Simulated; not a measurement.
# 216-atom supercell of rocksalt YN, part 2 of 3

PAW. Earlier steps stand in the parts before.

## 3. HSE06 on the same atoms

in.yaml reads:

```yaml
crystal:
  lattice:
    - [14.569343, 0.000000, 0.000000]
    - [0.000000, 14.569343, 0.000000]
    - [0.000000, 0.000000, 14.569343]
  atoms:
    - { symbol: N, position: [0.166667, 0.000000, 0.000000] }
    - { symbol: N, position: [0.166667, 0.000000, 0.333333] }
    - { symbol: N, position: [0.166667, 0.000000, 0.666667] }
    - { symbol: N, position: [0.166667, 0.333333, 0.000000] }
    - { symbol: N, position: [0.166667, 0.333333, 0.333333] }
    - { symbol: N, position: [0.166667, 0.333333, 0.666667] }
    - { symbol: N, position: [0.166667, 0.666667, 0.000000] }
    - { symbol: N, position: [0.166667, 0.666667, 0.333333] }
    - { symbol: N, position: [0.166667, 0.666667, 0.666667] }
    - { symbol: N, position: [0.500000, 0.000000, 0.000000] }
    - { symbol: N, position: [0.500000, 0.000000, 0.333333] }
    - { symbol: N, position: [0.500000, 0.000000, 0.666667] }
    - { symbol: N, position: [0.500000, 0.333333, 0.000000] }
    - { symbol: N, position: [0.500000, 0.333333, 0.333333] }
    - { symbol: N, position: [0.500000, 0.333333, 0.666667] }
    - { symbol: N, position: [0.500000, 0.666667, 0.000000] }
    - { symbol: N, position: [0.500000, 0.666667, 0.333333] }
    - { symbol: N, position: [0.500000, 0.666667, 0.666667] }
    - { symbol: N, position: [0.833333, 0.000000, 0.000000] }
    - { symbol: N, position: [0.833333, 0.000000, 0.333333] }
    - { symbol: N, position: [0.833333, 0.000000, 0.666667] }
    - { symbol: N, position: [0.833333, 0.333333, 0.000000] }
    - { symbol: N, position: [0.833333, 0.333333, 0.333333] }
    - { symbol: N, position: [0.833333, 0.333333, 0.666667] }
    - { symbol: N, position: [0.833333, 0.666667, 0.000000] }
    - { symbol: N, position: [0.833333, 0.666667, 0.333333] }
    - { symbol: N, position: [0.833333, 0.666667, 0.666667] }
    - { symbol: N, position: [0.000000, 0.166667, 0.000000] }
    - { symbol: N, position: [0.000000, 0.166667, 0.333333] }
    - { symbol: N, position: [0.000000, 0.166667, 0.666667] }
    - { symbol: N, position: [0.000000, 0.500000, 0.000000] }
    - { symbol: N, position: [0.000000, 0.500000, 0.333333] }
    - { symbol: N, position: [0.000000, 0.500000, 0.666667] }
    - { symbol: N, position: [0.000000, 0.833333, 0.000000] }
    - { symbol: N, position: [0.000000, 0.833333, 0.333333] }
    - { symbol: N, position: [0.000000, 0.833333, 0.666667] }
    - { symbol: N, position: [0.333333, 0.166667, 0.000000] }
    - { symbol: N, position: [0.333333, 0.166667, 0.333333] }
    - { symbol: N, position: [0.333333, 0.166667, 0.666667] }
    - { symbol: N, position: [0.333333, 0.500000, 0.000000] }
    - { symbol: N, position: [0.333333, 0.500000, 0.333333] }
    - { symbol: N, position: [0.333333, 0.500000, 0.666667] }
    - { symbol: N, position: [0.333333, 0.833333, 0.000000] }
    - { symbol: N, position: [0.333333, 0.833333, 0.333333] }
    - { symbol: N, position: [0.333333, 0.833333, 0.666667] }
    - { symbol: N, position: [0.666667, 0.166667, 0.000000] }
    - { symbol: N, position: [0.666667, 0.166667, 0.333333] }
    - { symbol: N, position: [0.666667, 0.166667, 0.666667] }
    - { symbol: N, position: [0.666667, 0.500000, 0.000000] }
    - { symbol: N, position: [0.666667, 0.500000, 0.333333] }
    - { symbol: N, position: [0.666667, 0.500000, 0.666667] }
    - { symbol: N, position: [0.666667, 0.833333, 0.000000] }
    - { symbol: N, position: [0.666667, 0.833333, 0.333333] }
    - { symbol: N, position: [0.666667, 0.833333, 0.666667] }
    - { symbol: N, position: [0.000000, 0.000000, 0.166667] }
    - { symbol: N, position: [0.000000, 0.000000, 0.500000] }
    - { symbol: N, position: [0.000000, 0.000000, 0.833333] }
    - { symbol: N, position: [0.000000, 0.333333, 0.166667] }
    - { symbol: N, position: [0.000000, 0.333333, 0.500000] }
    - { symbol: N, position: [0.000000, 0.333333, 0.833333] }
    - { symbol: N, position: [0.000000, 0.666667, 0.166667] }
    - { symbol: N, position: [0.000000, 0.666667, 0.500000] }
    - { symbol: N, position: [0.000000, 0.666667, 0.833333] }
    - { symbol: N, position: [0.333333, 0.000000, 0.166667] }
    - { symbol: N, position: [0.333333, 0.000000, 0.500000] }
    - { symbol: N, position: [0.333333, 0.000000, 0.833333] }
    - { symbol: N, position: [0.333333, 0.333333, 0.166667] }
    - { symbol: N, position: [0.333333, 0.333333, 0.500000] }
    - { symbol: N, position: [0.333333, 0.333333, 0.833333] }
    - { symbol: N, position: [0.333333, 0.666667, 0.166667] }
    - { symbol: N, position: [0.333333, 0.666667, 0.500000] }
    - { symbol: N, position: [0.333333, 0.666667, 0.833333] }
    - { symbol: N, position: [0.666667, 0.000000, 0.166667] }
    - { symbol: N, position: [0.666667, 0.000000, 0.500000] }
    - { symbol: N, position: [0.666667, 0.000000, 0.833333] }
    - { symbol: N, position: [0.666667, 0.333333, 0.166667] }
    - { symbol: N, position: [0.666667, 0.333333, 0.500000] }
    - { symbol: N, position: [0.666667, 0.333333, 0.833333] }
    - { symbol: N, position: [0.666667, 0.666667, 0.166667] }
    - { symbol: N, position: [0.666667, 0.666667, 0.500000] }
    - { symbol: N, position: [0.666667, 0.666667, 0.833333] }
    - { symbol: N, position: [0.166667, 0.166667, 0.166667] }
    - { symbol: N, position: [0.166667, 0.166667, 0.500000] }
    - { symbol: N, position: [0.166667, 0.166667, 0.833333] }
    - { symbol: N, position: [0.166667, 0.500000, 0.166667] }
    - { symbol: N, position: [0.166667, 0.500000, 0.500000] }
    - { symbol: N, position: [0.166667, 0.500000, 0.833333] }
    - { symbol: N, position: [0.166667, 0.833333, 0.166667] }
    - { symbol: N, position: [0.166667, 0.833333, 0.500000] }
    - { symbol: N, position: [0.166667, 0.833333, 0.833333] }
    - { symbol: N, position: [0.500000, 0.166667, 0.166667] }
    - { symbol: N, position: [0.500000, 0.166667, 0.500000] }
    - { symbol: N, position: [0.500000, 0.166667, 0.833333] }
    - { symbol: N, position: [0.500000, 0.500000, 0.166667] }
    - { symbol: N, position: [0.500000, 0.500000, 0.500000] }
    - { symbol: N, position: [0.500000, 0.500000, 0.833333] }
    - { symbol: N, position: [0.500000, 0.833333, 0.166667] }
    - { symbol: N, position: [0.500000, 0.833333, 0.500000] }
    - { symbol: N, position: [0.500000, 0.833333, 0.833333] }
    - { symbol: N, position: [0.833333, 0.166667, 0.166667] }
    - { symbol: N, position: [0.833333, 0.166667, 0.500000] }
    - { symbol: N, position: [0.833333, 0.166667, 0.833333] }
    - { symbol: N, position: [0.833333, 0.500000, 0.166667] }
    - { symbol: N, position: [0.833333, 0.500000, 0.500000] }
    - { symbol: N, position: [0.833333, 0.500000, 0.833333] }
    - { symbol: N, position: [0.833333, 0.833333, 0.166667] }
    - { symbol: N, position: [0.833333, 0.833333, 0.500000] }
    - { symbol: N, position: [0.833333, 0.833333, 0.833333] }
    - { symbol: Y, position: [0.000000, 0.000000, 0.000000] }
    - { symbol: Y, position: [0.000000, 0.000000, 0.333333] }
    - { symbol: Y, position: [0.000000, 0.000000, 0.666667] }
    - { symbol: Y, position: [0.000000, 0.333333, 0.000000] }
    - { symbol: Y, position: [0.000000, 0.333333, 0.333333] }
    - { symbol: Y, position: [0.000000, 0.333333, 0.666667] }
    - { symbol: Y, position: [0.000000, 0.666667, 0.000000] }
    - { symbol: Y, position: [0.000000, 0.666667, 0.333333] }
    - { symbol: Y, position: [0.000000, 0.666667, 0.666667] }
    - { symbol: Y, position: [0.333333, 0.000000, 0.000000] }
    - { symbol: Y, position: [0.333333, 0.000000, 0.333333] }
    - { symbol: Y, position: [0.333333, 0.000000, 0.666667] }
    - { symbol: Y, position: [0.333333, 0.333333, 0.000000] }
    - { symbol: Y, position: [0.333333, 0.333333, 0.333333] }
    - { symbol: Y, position: [0.333333, 0.333333, 0.666667] }
    - { symbol: Y, position: [0.333333, 0.666667, 0.000000] }
    - { symbol: Y, position: [0.333333, 0.666667, 0.333333] }
    - { symbol: Y, position: [0.333333, 0.666667, 0.666667] }
    - { symbol: Y, position: [0.666667, 0.000000, 0.000000] }
    - { symbol: Y, position: [0.666667, 0.000000, 0.333333] }
    - { symbol: Y, position: [0.666667, 0.000000, 0.666667] }
    - { symbol: Y, position: [0.666667, 0.333333, 0.000000] }
    - { symbol: Y, position: [0.666667, 0.333333, 0.333333] }
    - { symbol: Y, position: [0.666667, 0.333333, 0.666667] }
    - { symbol: Y, position: [0.666667, 0.666667, 0.000000] }
    - { symbol: Y, position: [0.666667, 0.666667, 0.333333] }
    - { symbol: Y, position: [0.666667, 0.666667, 0.666667] }
    - { symbol: Y, position: [0.166667, 0.166667, 0.000000] }
    - { symbol: Y, position: [0.166667, 0.166667, 0.333333] }
    - { symbol: Y, position: [0.166667, 0.166667, 0.666667] }
    - { symbol: Y, position: [0.166667, 0.500000, 0.000000] }
    - { symbol: Y, position: [0.166667, 0.500000, 0.333333] }
    - { symbol: Y, position: [0.166667, 0.500000, 0.666667] }
    - { symbol: Y, position: [0.166667, 0.833333, 0.000000] }
    - { symbol: Y, position: [0.166667, 0.833333, 0.333333] }
    - { symbol: Y, position: [0.166667, 0.833333, 0.666667] }
    - { symbol: Y, position: [0.500000, 0.166667, 0.000000] }
    - { symbol: Y, position: [0.500000, 0.166667, 0.333333] }
    - { symbol: Y, position: [0.500000, 0.166667, 0.666667] }
    - { symbol: Y, position: [0.500000, 0.500000, 0.000000] }
    - { symbol: Y, position: [0.500000, 0.500000, 0.333333] }
    - { symbol: Y, position: [0.500000, 0.500000, 0.666667] }
    - { symbol: Y, position: [0.500000, 0.833333, 0.000000] }
    - { symbol: Y, position: [0.500000, 0.833333, 0.333333] }
    - { symbol: Y, position: [0.500000, 0.833333, 0.666667] }
    - { symbol: Y, position: [0.833333, 0.166667, 0.000000] }
    - { symbol: Y, position: [0.833333, 0.166667, 0.333333] }
    - { symbol: Y, position: [0.833333, 0.166667, 0.666667] }
    - { symbol: Y, position: [0.833333, 0.500000, 0.000000] }
    - { symbol: Y, position: [0.833333, 0.500000, 0.333333] }
    - { symbol: Y, position: [0.833333, 0.500000, 0.666667] }
    - { symbol: Y, position: [0.833333, 0.833333, 0.000000] }
    - { symbol: Y, position: [0.833333, 0.833333, 0.333333] }
    - { symbol: Y, position: [0.833333, 0.833333, 0.666667] }
    - { symbol: Y, position: [0.166667, 0.000000, 0.166667] }
    - { symbol: Y, position: [0.166667, 0.000000, 0.500000] }
    - { symbol: Y, position: [0.166667, 0.000000, 0.833333] }
    - { symbol: Y, position: [0.166667, 0.333333, 0.166667] }
    - { symbol: Y, position: [0.166667, 0.333333, 0.500000] }
    - { symbol: Y, position: [0.166667, 0.333333, 0.833333] }
    - { symbol: Y, position: [0.166667, 0.666667, 0.166667] }
    - { symbol: Y, position: [0.166667, 0.666667, 0.500000] }
    - { symbol: Y, position: [0.166667, 0.666667, 0.833333] }
    - { symbol: Y, position: [0.500000, 0.000000, 0.166667] }
    - { symbol: Y, position: [0.500000, 0.000000, 0.500000] }
    - { symbol: Y, position: [0.500000, 0.000000, 0.833333] }
    - { symbol: Y, position: [0.500000, 0.333333, 0.166667] }
    - { symbol: Y, position: [0.500000, 0.333333, 0.500000] }
    - { symbol: Y, position: [0.500000, 0.333333, 0.833333] }
    - { symbol: Y, position: [0.500000, 0.666667, 0.166667] }
    - { symbol: Y, position: [0.500000, 0.666667, 0.500000] }
    - { symbol: Y, position: [0.500000, 0.666667, 0.833333] }
    - { symbol: Y, position: [0.833333, 0.000000, 0.166667] }
    - { symbol: Y, position: [0.833333, 0.000000, 0.500000] }
    - { symbol: Y, position: [0.833333, 0.000000, 0.833333] }
    - { symbol: Y, position: [0.833333, 0.333333, 0.166667] }
    - { symbol: Y, position: [0.833333, 0.333333, 0.500000] }
    - { symbol: Y, position: [0.833333, 0.333333, 0.833333] }
    - { symbol: Y, position: [0.833333, 0.666667, 0.166667] }
    - { symbol: Y, position: [0.833333, 0.666667, 0.500000] }
    - { symbol: Y, position: [0.833333, 0.666667, 0.833333] }
    - { symbol: Y, position: [0.000000, 0.166667, 0.166667] }
    - { symbol: Y, position: [0.000000, 0.166667, 0.500000] }
    - { symbol: Y, position: [0.000000, 0.166667, 0.833333] }
    - { symbol: Y, position: [0.000000, 0.500000, 0.166667] }
    - { symbol: Y, position: [0.000000, 0.500000, 0.500000] }
    - { symbol: Y, position: [0.000000, 0.500000, 0.833333] }
    - { symbol: Y, position: [0.000000, 0.833333, 0.166667] }
    - { symbol: Y, position: [0.000000, 0.833333, 0.500000] }
    - { symbol: Y, position: [0.000000, 0.833333, 0.833333] }
    - { symbol: Y, position: [0.333333, 0.166667, 0.166667] }
    - { symbol: Y, position: [0.333333, 0.166667, 0.500000] }
    - { symbol: Y, position: [0.333333, 0.166667, 0.833333] }
    - { symbol: Y, position: [0.333333, 0.500000, 0.166667] }
    - { symbol: Y, position: [0.333333, 0.500000, 0.500000] }
    - { symbol: Y, position: [0.333333, 0.500000, 0.833333] }
    - { symbol: Y, position: [0.333333, 0.833333, 0.166667] }
    - { symbol: Y, position: [0.333333, 0.833333, 0.500000] }
    - { symbol: Y, position: [0.333333, 0.833333, 0.833333] }
    - { symbol: Y, position: [0.666667, 0.166667, 0.166667] }
    - { symbol: Y, position: [0.666667, 0.166667, 0.500000] }
    - { symbol: Y, position: [0.666667, 0.166667, 0.833333] }
    - { symbol: Y, position: [0.666667, 0.500000, 0.166667] }
    - { symbol: Y, position: [0.666667, 0.500000, 0.500000] }
    - { symbol: Y, position: [0.666667, 0.500000, 0.833333] }
    - { symbol: Y, position: [0.666667, 0.833333, 0.166667] }
    - { symbol: Y, position: [0.666667, 0.833333, 0.500000] }
    - { symbol: Y, position: [0.666667, 0.833333, 0.833333] }
  symmetry: { detect: false }
kpoints:
  mp_grid: { grid: [1, 1, 1], shift: [0.25, 0.25, 0.25] }
hamiltonian:
  xc: hse06
scf:
  occupations: { method: fermi_dirac, width: 0.01 }
output:
  forces: true
  eigenvalues: true
  populations: true
  eigenstates: { kpoints: [[0.25, 0.25, 0.25]], e_range: [-6.0, 6.0], localisation: true }
```

The log of this run was not kept. Its report gave:

| item | value |
| --- | --- |
| plane waves | 60269 |
| k points | 1 |
| bands | 1080 |
| electrons | 1728 |
| SCF iterations | 22 |
| outer exchange loops | 2 |
| free energy (eV) | -457763.8886 |
| E at zero smearing (eV) | -457763.8886 |
| Fermi energy (eV) | 12.266 |
| largest force (eV/Å) | 0.000 on atom 156 |

It took 9.2 min on 1 × data-centre GPU with 8 threads, shared host; peak host memory 17 GiB.

At the single k point (¼, ¼, ¼) the filled levels end at 11.363 eV and the empty ones begin at 13.172 eV, a spacing of 1.81 eV.

Frontier states and how far they spread:

| level (eV) | spin | filling | atoms sharing it | main element | its share | largest atom |
| --- | --- | --- | --- | --- | --- | --- |
| -0.22 | both | 2.00 | 119.7 | N | 0.87 | – |
| -0.22 | both | 2.00 | 125.0 | N | 0.87 | – |
| -0.21 | both | 2.00 | 135.9 | N | 0.88 | – |
| 0.00 | both | 2.00 | 131.5 | N | 0.90 | – |
| 0.00 | both | 2.00 | 131.5 | N | 0.90 | – |
| 1.81 | both | 0.00 | 206.3 | Y | 0.60 | – |
| 1.81 | both | 0.00 | 206.6 | Y | 0.60 | – |
| 1.81 | both | 0.00 | 207.0 | Y | 0.60 | – |

(Continued in part 3 of 3.)
